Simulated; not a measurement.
CH4BBrS, SMILES CSBBr, a rigid scan of one bond angle

Run with an electronic-structure code, Python API.

The script, `ch4bbrs.py`:
```python
import warnings

import dft as az
from ase import Atoms


def main() -> None:
    warnings.simplefilter("ignore", az.DeckWarning)

    atoms = Atoms(["C", "S", "B", "Br", "H", "H", "H", "H"], positions=[
        [-1.1969, 0.2726, 0.0705],
        [-0.0869, -0.0528, -1.3344],
        [1.3821, -0.5127, -0.2441],
        [2.666, 0.8994, 0.352],
        [-2.1902, 0.5768, -0.3185],
        [-1.3201, -0.6445, 0.6842],
        [-0.7929, 1.0952, 0.6977],
        [1.539, -1.6339, 0.0926],
    ])

    first = az.Crystal.molecule_from_ase(atoms).calculation()
    first = first.basis(gaussian="def2-SVP")
    first = first.functional("r2SCAN")
    first = first.relax(force_tolerance=0.02, max_steps=80)
    atoms.positions = first.run().report["positions_ang"]

    rows = []
    for angle in [85, 95, 105, 115, 125, 140, 160]:
        bent = atoms.copy()
        bent.set_angle(0, 1, 2, angle, indices=[2, 3, 7])
        model = az.Crystal.molecule_from_ase(bent).calculation().basis(gaussian="def2-SVP").functional("r2SCAN")
        rows.append((angle, model.run().report["free_energy_ev"]))
    floor = min(e for _, e in rows)
    for angle, e in rows:
        print(f"angle C0-S1-B2 = {angle:3d} deg   {1000 * (e - floor):9.1f} meV")


if __name__ == "__main__":
    main()
```

`python ch4bbrs.py` gives:
```text
angle C0-S1-B2 =  85 deg       533.6 meV
angle C0-S1-B2 =  95 deg        85.2 meV
angle C0-S1-B2 = 105 deg         0.0 meV
angle C0-S1-B2 = 115 deg       118.0 meV
angle C0-S1-B2 = 125 deg       376.0 meV
angle C0-S1-B2 = 140 deg       937.4 meV
angle C0-S1-B2 = 160 deg      1753.8 meV
```

The scan is rigid, and the energies are electronic, in a modest basis. The zero is the lowest point of the grid, which needn't be the minimum. The whole script took 100 s on 1 thread of Intel(R) Xeon(R) 6975P-C (Granite Rapids), with other jobs on the host, peak memory 0.24 GiB.
